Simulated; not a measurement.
**AlNi3: one candidate structure**

Where does AlNi3 go from the start given, Cu3Pd type (P4/mmm, No. 123)?

Computed with an electronic-structure code (DFT PBE, scalar-relativistic, plane waves, PAW, unless a step's input says otherwise).

## Step 1: Starting point

The structure is tetragonal, space group P4/mmm (No. 123). The conventional cell has a = 3.510 Å, b = 3.510 Å, c = 3.474 Å, α = 90.00°, β = 90.00°, γ = 90.00°. Al (site symmetry 4/mmm) is surrounded by 12 Ni at 2.47 to 2.48 Å. Around Ni (site symmetry mmm) lie 4 Al at 2.47 Å and 8 Ni at 2.47 to 2.48 Å. Ni (site symmetry 4/mmm) has 8 Ni at 2.47 Å and 4 Al at 2.48 Å as nearest neighbours.

As a file:

```cif
data_structure
_symmetry_space_group_name_H-M 'P 1'
_symmetry_Int_Tables_number 1
_cell_length_a 3.5100
_cell_length_b 3.5100
_cell_length_c 3.4739
_cell_angle_alpha 90.000
_cell_angle_beta 90.000
_cell_angle_gamma 90.000
_cell_volume 42.80
loop_
_atom_site_label
_atom_site_type_symbol
_atom_site_fract_x
_atom_site_fract_y
_atom_site_fract_z
_atom_site_occupancy
Al1 Al 0.00000 0.00000 0.00000 1
Ni1 Ni 0.00000 0.50000 0.50000 1
Ni2 Ni 0.50000 0.00000 0.50000 1
Ni3 Ni 0.50000 0.50000 0.00000 1
```

## Step 2: Probe: one point at the start

input.yaml

```yaml
crystal:
  lattice:
    - [3.5099765133, 0.0, 0.0]
    - [0.0, 3.5099765133, 0.0]
    - [0.0, 0.0, 3.4738988537]
  atoms:
    - { symbol: Al, position: [0.0, 0.0, 0.0] }
    - { symbol: Ni, position: [0.0, 0.5, 0.5], spin: 2.0 }
    - { symbol: Ni, position: [0.5, 0.0, 0.5], spin: 2.0 }
    - { symbol: Ni, position: [0.5, 0.5, 0.0], spin: 2.0 }
basis:
  ecutwfc: 420
kpoints:
  mp_grid: { grid: [6, 6, 6] }
hamiltonian:
  xc: pbe
scf:
  occupations: { method: gaussian, width: 0.1 }
  lower_state_search: "off"
output:
  forces: true
  stress: true
  eigenvalues: true
  populations: true
magnetization:
  spin_polarized: true
```

Run with:

```
$ dft run input.yaml --threads 1 --pin off --max-ram 2560MiB --backend cpu --events-out ev --progress --plain --runs-dir out
```

Standard output, shortened:

```text
Warning: RAYON_NUM_THREADS=1 ignored (pool sized by the plan → 1); use --threads N
[...]
Pseudopotentials: kind: paw
Pseudopotential: Al, paw, valence charge 3, recommended cutoff 420 eV (normal), Al.paw
Pseudopotential: Ni, paw, valence charge 18, recommended cutoff 420 eV (normal), Ni.paw
Functional definition: PBE
[...]
Crystal: 4 atoms, lattice volume = 42.798 Å³
Basis set: ecut = 420 eV, 839 PW (Γ), exchange–correlation on 48×48×48 points (8 copies of the dense FFT grid, shifted against one another)
Bands: 38, of which v1, the nominal top of the filled ones, is band 29 counted from 1 (28 counted from 0)
Symmetry: 16 space group operations
Space group: P4/mmm (ITA 123), of the structure as read, at distance tolerance 3.5e-5 Å
Magnetic group: BNS 123.339 (UNI 999), of the structure as read, at distance tolerance 3.5e-5 Å
k-points: 40 of 216
[...]
Starting moments: Σ|m| = 6 μB on 3 of 4 sites
[...]
SCF iter   1: F=—  HF=-18057.038150 eV  |F-HF|=—  |Δ(HF+E_count)|=         —  Δρ=1.67e-1 (↑1.31e-1 ↓1.67e-1)  dr2=8.67e-1  dr2_m=8.58e0  M=1.820 μB ∫|m|=2.345 μB  β_m=0.30  ethr=1.53e-3  ⟨swp⟩=1.0  Hψ=15133  notcnv=0
[...]
spin=Collinear: Kerker preconditioning applied to the charge; magnetization (m = ρ↑ − ρ↓) channel mixes plain (no charge-response kernel on spin).
spin-set hold released at iteration 1 (the charge has settled, or the pull on large starting moments outlasts its swing): the magnetisation degrees of freedom join the quasi-Newton model from the next iteration; the mixer history was flushed
[...]
SCF iter  14: F=-18058.307913 eV  HF=-18058.307913 eV  |F-HF|=9.60e-10  |Δ(HF+E_count)|=   2.56e-9  Δρ=1.55e-6 (↑5.76e-7 ↓1.55e-6)  dr2=1.23e-9  dr2_m=1.35e-10  M=0.711 μB ∫|m|=0.898 μB  ethr=7.06e-11  ⟨swp⟩=2.1  Hψ=8656  notcnv=0
[...]
SCF converged after 14 iterations
Magnetization: 0.7112 μB (28.8556 up, 28.1444 down)
Absolute magnetization: 0.8990 μB (∫|ρ↑−ρ↓|, with the PAW one-centre terms)
Spin contamination: 0.0092 ħ² per cell (⟨S²⟩ above its minimum at these occupations)
Per-site moments (μB) at R_I (Å): [(-0.017195193801364386, 1.0185473766011384), (0.2636600443877863, 1.0185473766011384), (0.2636600443877858, 1.0185473766011384), (0.2670841204623136, 1.0185473766011384)]
Free energy (F): -18058.307913 eV
[...]
E sigma→0 (E₀):  -18058.300411 eV
Entropy (-TS):   -0.015004 eV (-3.751 meV/atom)
Fermi energy:    16.908971 eV
[...]
--- Forces (eV/Å), atoms counted from 1 ---
  atom   1  Al    -0.00000000    -0.00000000     0.00000000
  atom   2  Ni     0.00000000     0.00000000     0.00000000
  atom   3  Ni     0.00000000     0.00000000     0.00000000
  atom   4  Ni     0.00000000    -0.00000000     0.00000000
[...]
--- Stress (GPa, compression-positive) ---
       11.794355       0.000000       0.000000
        0.000000      11.794355       0.000000
        0.000000       0.000000      13.030834
  P = ⅓ Tr σ = 12.2065 GPa (122.065 kbar)
--- Band table (eV; the first three rows and the last of 80) ---
[...]
--- Löwdin populations: 4 sites ---
  site symbol       q [e]    m [muB]
     0     Al      3.5509    -0.0486
     1     Ni     17.6264     0.2615
     2     Ni     17.6264     0.2615
     3     Ni     17.6270     0.2646
  spilling = 0.009990 (of n_electrons = 57.000000)
```

Wall time 27 s (1 thread of an x86-64 CPU, shared host); peak memory 0.4 GiB.

By site:

```csv
atom,moment in the atom's sphere (μB),Löwdin electrons
Al1,-0.02,3.55
Ni2,0.26,17.63
Ni3,0.26,17.63
Ni4,0.27,17.63
```

The Löwdin counts miss 0.57 of the 57 electrons, which the atomic orbitals do not span, so they are no charges.

The probe gives pressure 12.2 GPa, largest force 0.00 eV/Å, gap on this mesh none (metal). Stress or forces are large, so a loose relaxation on a coarse mesh comes first.

## Step 3: Coarse relaxation

input.yaml, as its differences from that of step 2:

```diff
@@ -7,5 +7,5 @@
     - { symbol: Al, position: [0.0, 0.0, 0.0] }
-    - { symbol: Ni, position: [0.0, 0.5, 0.5], spin: 2.0 }
-    - { symbol: Ni, position: [0.5, 0.0, 0.5], spin: 2.0 }
-    - { symbol: Ni, position: [0.5, 0.5, 0.0], spin: 2.0 }
+    - { symbol: Ni, position: [0.0, 0.5, 0.5], spin: 0.29 }
+    - { symbol: Ni, position: [0.5, 0.0, 0.5], spin: 0.29 }
+    - { symbol: Ni, position: [0.5, 0.5, 0.0], spin: 0.29 }
 basis:
@@ -26 +26,6 @@
   spin_polarized: true
+relax:
+  adjacent_minimum: "off"
+  f_tol: 0.04
+  max_steps: 70
+  cell: { stress_tol: 0.4 }
```

Run with:

```
$ dft run input.yaml --threads 1 --pin off --max-ram 2560MiB --backend cpu --events-out ev --progress --plain --runs-dir out
```

Standard output:

```text
Warning: RAYON_NUM_THREADS=1 ignored (pool sized by the plan → 1); use --threads N
Engine: dft, x86_64-unknown-linux-gnu
[... 4 set-up lines as earlier in the session ...]
  parameter kappa = 0.804
  parameter beta = 0.06672455060314922
  exchange = pbe_x(kappa = kappa, mu = beta*pi^2/3)
  correlation = pbe_c(beta = beta)
Crystal: 4 atoms, lattice volume = 42.798 Å³
Basis set: ecut = 420 eV, 839 PW (Γ), exchange–correlation on 48×48×48 points (8 copies of the dense FFT grid, shifted against one another)
Bands: 35, of which v1, the nominal top of the filled ones, is band 29 counted from 1 (28 counted from 0)
[... 2 set-up lines as earlier in the session ...]
Magnetic group: BNS 123.339 (UNI 999), of the structure as read, at distance tolerance 3.5e-5 Å
k-points: 40 of 216
Non-local potential: Al, projectors of the file, l = 0: 2, l = 1: 2, l = 2: 1
Non-local potential: Ni, projectors of the file, l = 0: 3, l = 1: 2, l = 2: 3, l = 3: 1
PAW form: soft (Blöchl's): semilocal exchange-correlation on the pseudo side does not see the compensation charge
PAW one-centre angular grid: Al, 110 points (default); XC on 64 Gauss nodes
PAW one-centre angular grid: Ni, 590 points (default); XC on 64 Gauss nodes
Initial density: superposition of atomic densities (chi_scale 0.1, normalization cell)
Starting moments: Σ|m| = 0.87 μB on 3 of 4 sites
Initial wavefunctions: pseudopotential atomic-orbital guess
Functional: x = pbe(κ = 0.804, μ = 0.2195149727645171), c = pbe(β = 0.06672455060314922)
iter 1 solved again at ethr=2.98e-3 eV; its pass at ethr=3.10e-3 eV (dr2=1.70e0 eV) is discarded
SCF iter   1: F=—  HF=-18058.665969 eV  |F-HF|=—  |Δ(HF+E_count)|=         —  Δρ=4.03e-2 (↑2.70e-2 ↓4.03e-2)  dr2=1.69e0  dr2_m=2.65e-2  M=0.575 μB ∫|m|=0.612 μB  β_m=0.30  ethr=2.98e-3  ⟨swp⟩=1.0  Hψ=12882  notcnv=0
preconditioner: auto → Kerker (q_TF=auto, 2.862 Å⁻¹)  [metal: Δε(μ)=0.001 eV  Ē_g=8.035 eV  σ=0.100 eV  W_gap=0.00  n_scr=18 (ndim 8)  ℏωp=32.6 eV  f_vac=0.000  D(μ)=4.85/eV (n_scr^D=80)]
spin=Collinear: Kerker preconditioning applied to the charge; magnetization (m = ρ↑ − ρ↓) channel mixes plain (no charge-response kernel on spin).
SCF iter   2: F=—  HF=-18058.528763 eV  |F-HF|=—  |Δ(HF+E_count)|=   1.37e-1  Δρ=1.73e-2 (↑1.22e-2 ↓1.73e-2)  dr2=4.18e-1  dr2_m=8.55e-3  M=0.609 μB ∫|m|=0.669 μB  β_m=0.30  ethr=2.97e-3  ⟨swp⟩=2.2  Hψ=3318  notcnv=0
SCF iter   3: F=—  HF=-18058.438492 eV  |F-HF|=—  |Δ(HF+E_count)|=   9.03e-2  Δρ=1.38e-2 (↑1.02e-2 ↓1.38e-2)  dr2=3.31e-1  dr2_m=4.24e-3  M=0.613 μB ∫|m|=0.679 μB  β_m=0.30  ethr=7.34e-4  ⟨swp⟩=2.0  Hψ=3727  notcnv=0  defer=85
SCF iter   4: F=—  HF=-18058.289321 eV  |F-HF|=—  |Δ(HF+E_count)|=   1.49e-1  Δρ=1.04e-2 (↑1.04e-2 ↓1.04e-2)  dr2=9.57e-2  dr2_m=3.16e-3  M=0.623 μB ∫|m|=0.716 μB  β_m=0.30  ethr=5.82e-4  ⟨swp⟩=2.3  Hψ=4497  notcnv=0  defer=88
SCF iter   5: F=—  HF=-18058.290056 eV  |F-HF|=—  |Δ(HF+E_count)|=   7.35e-4  Δρ=7.73e-3 (↑7.73e-3 ↓7.51e-3)  dr2=3.49e-2  dr2_m=2.30e-3  M=0.631 μB ∫|m|=0.736 μB  β_m=0.30  ethr=1.68e-4  ⟨swp⟩=2.0  Hψ=3594  notcnv=0  defer=98
SCF iter   6: F=—  HF=-18058.304871 eV  |F-HF|=—  |Δ(HF+E_count)|=   1.48e-2  Δρ=4.97e-3 (↑3.94e-3 ↓4.97e-3)  dr2=1.34e-2  dr2_m=2.03e-3  M=0.638 μB ∫|m|=0.753 μB  β_m=1.00  ethr=6.12e-5  ⟨swp⟩=2.8  Hψ=4282  notcnv=0  defer=98
SCF iter   7: F=—  HF=-18058.306518 eV  |F-HF|=—  |Δ(HF+E_count)|=   1.65e-3  Δρ=2.71e-3 (↑7.87e-4 ↓2.71e-3)  dr2=3.63e-3  dr2_m=5.66e-4  M=0.646 μB ∫|m|=0.785 μB  β_m=1.00  ethr=2.35e-5  ⟨swp⟩=2.9  Hψ=4932  notcnv=0  defer=98
SCF iter   8: F=—  HF=-18058.305509 eV  |F-HF|=—  |Δ(HF+E_count)|=   1.01e-3  Δρ=1.66e-3 (↑1.66e-3 ↓3.51e-4)  dr2=8.13e-4  dr2_m=2.07e-4  M=0.657 μB ∫|m|=0.801 μB  β_m=1.00  ethr=6.37e-6  ⟨swp⟩=2.0  Hψ=3778  notcnv=0  defer=98
SCF iter   9: F=—  HF=-18058.306194 eV  |F-HF|=—  |Δ(HF+E_count)|=   6.85e-4  Δρ=1.41e-3 (↑1.41e-3 ↓3.47e-4)  dr2=7.36e-4  dr2_m=1.26e-4  M=0.665 μB ∫|m|=0.814 μB  β_m=1.00  ethr=1.43e-6  ⟨swp⟩=1.0  Hψ=2696  notcnv=0  defer=98
SCF iter  10: F=—  HF=-18058.306586 eV  |F-HF|=—  |Δ(HF+E_count)|=   3.93e-4  Δρ=6.24e-4 (↑6.24e-4 ↓3.81e-4)  dr2=2.20e-5  dr2_m=9.70e-5  M=0.671 μB ∫|m|=0.826 μB  β_m=1.00  ethr=1.29e-6  ⟨swp⟩=1.3  Hψ=2720  notcnv=0  defer=98
SCF iter  11: F=—  HF=-18058.306874 eV  |F-HF|=—  |Δ(HF+E_count)|=   2.87e-4  Δρ=4.76e-4 (↑4.01e-4 ↓4.76e-4)  dr2=2.12e-6  dr2_m=7.45e-5  M=0.677 μB ∫|m|=0.836 μB  β_m=0.30  ethr=3.85e-8  ⟨swp⟩=2.1  Hψ=3889  notcnv=0  defer=98
Mixer restart at iter 11: flushing history
spin-set hold released at iteration 11 (site moments contracting): the magnetisation degrees of freedom join the quasi-Newton model from the next iteration; the mixer history was flushed
SCF iter  12: F=—  HF=-18058.307243 eV  |F-HF|=—  |Δ(HF+E_count)|=   3.70e-4  Δρ=6.71e-4 (↑6.01e-4 ↓6.71e-4)  dr2=1.88e-6  dr2_m=1.58e-4  M=0.682 μB ∫|m|=0.843 μB  β_m=0.51  ethr=3.71e-9  ⟨swp⟩=2.1  Hψ=5006  notcnv=0  defer=98
SCF iter  13: F=—  HF=-18058.307751 eV  |F-HF|=—  |Δ(HF+E_count)|=   5.08e-4  Δρ=8.18e-4 (↑7.50e-4 ↓8.18e-4)  dr2=2.71e-5  dr2_m=2.33e-4  M=0.696 μB ∫|m|=0.866 μB  β_m=0.65  ethr=3.30e-9  ⟨swp⟩=3.1  Hψ=6918  notcnv=0  defer=98
SCF iter  14: F=—  HF=-18058.308172 eV  |F-HF|=—  |Δ(HF+E_count)|=   4.21e-4  Δρ=2.16e-3 (↑1.53e-3 ↓2.16e-3)  dr2=4.35e-3  dr2_m=5.27e-5  M=0.706 μB ∫|m|=0.888 μB  β_m=0.28  ethr=3.30e-9  ⟨swp⟩=3.5  Hψ=7213  notcnv=0  defer=98  recentre
SCF iter  15: F=—  HF=-18058.307828 eV  |F-HF|=—  |Δ(HF+E_count)|=   3.44e-4  Δρ=1.98e-4 (↑1.98e-4 ↓1.50e-4)  dr2=8.62e-7  dr2_m=1.17e-5  M=0.704 μB ∫|m|=0.882 μB  β_m=0.58  ethr=3.30e-9  ⟨swp⟩=3.4  Hψ=6968  notcnv=0  defer=98
SCF iter  16: F=—  HF=-18058.307912 eV  |F-HF|=—  |Δ(HF+E_count)|=   8.41e-5  Δρ=7.68e-5 (↑7.68e-5 ↓5.72e-5)  dr2=3.25e-7  dr2_m=1.66e-6  M=0.712 μB ∫|m|=0.900 μB  β_m=0.61  ethr=1.51e-9  ⟨swp⟩=3.0  Hψ=6390  notcnv=0  defer=98
SCF iter  17: F=—  HF=-18058.307913 eV  |F-HF|=—  |Δ(HF+E_count)|=   6.52e-7  Δρ=4.48e-5 (↑3.91e-5 ↓4.48e-5)  dr2=1.39e-6  dr2_m=1.45e-7  M=0.711 μB ∫|m|=0.898 μB  β_m=0.61  ethr=5.71e-10  ⟨swp⟩=2.1  Hψ=5008  notcnv=0  defer=98
SCF iter  18: F=—  HF=-18058.307913 eV  |F-HF|=—  |Δ(HF+E_count)|=   2.31e-7  Δρ=3.99e-5 (↑2.78e-5 ↓3.99e-5)  dr2=5.09e-8  dr2_m=4.43e-7  M=0.711 μB ∫|m|=0.897 μB  β_m=0.73  ethr=1.75e-10  ⟨swp⟩=7.6  Hψ=12457  notcnv=0
iter 19 did not close the SCF: its close was put off for a magnetic moment that had not settled (scf_convergence_deferred on its scf_iter line)
SCF iter  19: F=-18058.307913 eV  HF=-18058.307913 eV  |F-HF|=2.86e-8  |Δ(HF+E_count)|=   1.52e-7  Δρ=8.97e-6 (↑3.79e-6 ↓8.97e-6)  dr2=3.58e-8  dr2_m=5.19e-9  M=0.711 μB ∫|m|=0.898 μB  β_m=0.87  ethr=8.92e-11  ⟨swp⟩=4.5  Hψ=9392  notcnv=0
SCF iter  20: F=-18058.307913 eV  HF=-18058.307913 eV  |F-HF|=3.29e-9  |Δ(HF+E_count)|=   1.46e-9  Δρ=2.03e-6 (↑1.82e-6 ↓2.03e-6)  dr2=2.80e-9  dr2_m=4.29e-10  M=0.711 μB ∫|m|=0.898 μB  ethr=6.28e-11  ⟨swp⟩=2.1  Hψ=8251  notcnv=0
SCF 1 converged in 20 iterations: F = -18058.307913 eV  dr2 = 2.80e-9
relax step   1: F+E_penalty+E_count = -18058.30791278 eV  Δ(F+E_penalty+E_count) = +0.000e0 eV  max|allowed force component| = 5.561e-29 eV/Å  Δτ_max = 0.0000 Å  P = +12.206 GPa  Ω = 42.798 Å³  (20 SCF iters, dr2 threshold 1.00e-7 eV, accepted)
[... 17 lines left out ...]
relax step   2: F+E_penalty+E_count = -18058.37763775 eV  Δ(F+E_penalty+E_count) = -6.972e-2 eV  max|allowed force component| = 7.652e-29 eV/Å  Δτ_max = 0.0000 Å  P = +5.813 GPa  Ω = 44.049 Å³  energy of the carried Pulay correction = -4.846e-4 eV  (8 SCF iters, dr2 threshold 4.00e-7 eV, accepted)
[... 14 lines left out ...]
relax step   3: F+E_penalty+E_count = -18058.40098575 eV  Δ(F+E_penalty+E_count) = -2.335e-2 eV  max|allowed force component| = 2.760e-28 eV/Å  Δτ_max = 0.0000 Å  P = +0.502 GPa  Ω = 45.254 Å³  energy of the carried Pulay correction = -9.389e-4 eV  (8 SCF iters, dr2 threshold 4.00e-7 eV, accepted)
[... 11 lines left out ...]
relax step   4: F+E_penalty+E_count = -18058.40120885 eV  Δ(F+E_penalty+E_count) = -2.231e-4 eV  max|allowed force component| = 6.508e-30 eV/Å  Δτ_max = 0.0000 Å  P = +0.009 GPa  Ω = 45.375 Å³  energy of the carried Pulay correction = -9.839e-4 eV  (6 SCF iters, dr2 threshold 4.00e-7 eV, accepted)
[... 12 lines left out ...]
relax step   5: F+E_penalty+E_count = -18058.40223388 eV  Δ(F+E_penalty+E_count) = -1.025e-3 eV  max|allowed force component| = 1.420e-29 eV/Å  Δτ_max = 0.0000 Å  P = +0.028 GPa  Ω = 45.375 Å³  stress off target by 1.41e-1 GPa  SCF on the basis re-selected at this cell (its energy is not comparable with the rows above)  (7 SCF iters)
basis re-selected at this cell: Δ(F+E_penalty+E_count) = -1.025e-3 eV, ΔP = +0.019 GPa vs the last step (what re-selecting the basis moved, of the pressure what is left beyond the Pulay correction that the steps carried, after the strain that the cell walked since its last selection, with what the two solves' SCF thresholds leave and, on support functions, any second-order correction that the steps lacked; it is no measure of the basis error at this ecutwfc). This SCF's stress stands 1.41e-1 GPa from its target on what of the cell is left free (relax.cell.stress_tol is 4.00e-1 GPa) and its largest allowed force component is 1.42e-29 eV/Å (relax.f_tol is 4.00e-2 eV/Å): within both
SCF converged after 7 iterations
Magnetization: 0.7383 μB (28.8691 up, 28.1309 down)
Absolute magnetization: 0.9510 μB (∫|ρ↑−ρ↓|, with the PAW one-centre terms)
Spin contamination: 0.0102 ħ² per cell (⟨S²⟩ above its minimum at these occupations)
Per-site moments (μB) at R_I (Å): [(-0.019569330414818804, 1.040099056550448), (0.276832383074456, 1.040099056550448), (0.2768323830744549, 1.040099056550448), (0.2776290521245893, 1.040099056550448)]
Free energy (F): -18058.402234 eV
Harris-Foulkes:  -18058.402234 eV  (|F-HF|=9.09e-11)
Internal energy: -18058.387443 eV  (E = F + TS)
E sigma→0 (E₀):  -18058.394838 eV
Entropy (-TS):   -0.014791 eV (-3.698 meV/atom)
Fermi energy:    15.730662 eV
--- Per-component energies (eV) ---
  E_band       = -938.816977
  E_kinetic    = 876.144862
  E_local      = -12034.430151  (includes V_loc(G=0)·N_el)
  E_nonlocal   = 1917.744517
  E_hartree    = 5123.083013
  E_xc         = -296.317808
  E_vxc        = -359.892460  (∫ρ·V_xc dr)
  E_paw        = -5359.195212  (= ΣΔE_a)
  E_vpaw       = -1584.552557  (= ΣTr[D̂ρ^β])
  E_aug_tail   = 0.001420  (compensation charges beyond the density's cutoff)
  E_ewald      = -8285.418082
  E_smearing   = -0.014791  (= −TS)
  E_closure    = -0.000000  (closes the sum)
  Σ components = -18058.402234   (vs F -18058.402234, Δ=0.00e0)
--- Forces (eV/Å), atoms counted from 1 ---
  atom   1  Al     0.00000000     0.00000000     0.00000000
  atom   2  Ni     0.00000000    -0.00000000     0.00000000
  atom   3  Ni     0.00000000     0.00000000     0.00000000
  atom   4  Ni     0.00000000     0.00000000     0.00000000
  max |Σ_I F_I| component: 1.89e-29 eV/Å
--- Stress (GPa, compression-positive) ---
       -0.028349       0.000000       0.000000
        0.000000      -0.028349       0.000000
        0.000000       0.000000       0.140809
  P = ⅓ Tr σ = 0.0280 GPa (0.280 kbar)
--- Band table (eV; the first three rows and the last of 80) ---
  k-point 0 ↑: bands = ["-87.4055", "-87.3779", "-87.3769", "-47.8511", "-47.8511", "-47.8507", "-47.7725", "-47.7722", "-47.7722", "-47.7228", "-47.7228", "-47.7222", "5.7654", "11.4171", "12.0924", "12.0949", "12.4300", "12.4311", "12.4311", "14.3517", "14.3517", "14.3574", "15.1611", "15.1680", "15.4686", "15.6231", "15.6288", "15.6288", "16.5495", "16.5495", "16.5809", "22.2019", "22.2213", "22.9269", "27.8536"]
[... 3 lines left out ...]
--- Relaxed structure (4 steps of the walk, 4 accepted, 1 SCFs on fresh bases) ---
  F+E_penalty+E_count = -18058.40223388 eV   max|allowed force component| = 1.420e-29 eV/Å   (the final SCF, on the basis selected at the relaxed cell)
  cell:  # Å, volume = 45.3751 Å³
    - [3.568509289822826, 3.865148298685934e-34, 0.0]
    - [7.730296597371868e-34, 3.568509289822826, 0.0]
    - [0.0, 0.0, 3.5632327193260767]
  atoms:
    - { symbol: Al, position: [7.80988937028616e-36, -1.0448908591463472e-36, 0.0] }
    - { symbol: Ni, position: [-3.350348767596173e-35, 0.5, 0.5] }
    - { symbol: Ni, position: [0.5, -1.875445131801089e-37, 0.5] }
    - { symbol: Ni, position: [0.5, 0.5, 0.0] }
--- Löwdin populations: 4 sites ---
  site symbol       q [e]    m [muB]
     0     Al      3.5654    -0.0551
     1     Ni     17.6212     0.2746
     2     Ni     17.6212     0.2746
     3     Ni     17.6213     0.2754
  spilling = 0.010018 (of n_electrons = 57.000000)
```

It took 94 s on 1 thread of an x86-64 CPU, shared host; peak memory 0.42 GiB.

Step by step:

| step | energy from step 1 (eV/cell) | largest force component (eV/Å) | pressure (GPa) | volume (Å³) |
| --- | --- | --- | --- | --- |
| 1 | 0.0000 | 0.0000 | 12.21 | 42.80 |
| 2 | -0.0697 | 0.0000 | 5.81 | 44.05 |
| 3 | -0.0931 | 0.0000 | 0.50 | 45.25 |
| 4 | -0.0933 | 0.0000 | 0.01 | 45.38 |
| 5 | -0.0943 | 0.0000 | 0.03 | 45.38 |

Step 1 is the start. Step 5 repeats the geometry before it on a plane-wave basis chosen anew for that cell, so its energy need not be comparable with the rows above.

|  | before | after | change |
| --- | --- | --- | --- |
| a (Å) | 3.510 | 3.569 | +1.7 % |
| b (Å) | 3.510 | 3.569 | +1.7 % |
| c (Å) | 3.474 | 3.563 | +2.6 % |
| volume (Å³/atom) | 10.70 | 11.34 | +6.0 % |
| shortest distance (Å) | 2.469 | 2.521 | +2.1 % |
| space group (0.01 Å) | P4/mmm | Pm-3m | changed |

Forces and stress were held to the start's 16 operations: a distortion of lower symmetry was not tested.

By site:

```
atom  moment in the atom's sphere (μB)  Löwdin electrons
 Al1                             -0.02              3.57
 Ni2                              0.28             17.62
 Ni3                              0.28             17.62
 Ni4                              0.28             17.62
```

The Löwdin counts miss 0.57 of the 57 electrons, which the atomic orbitals do not span, so they are no charges.

[end of part 1 of 2]
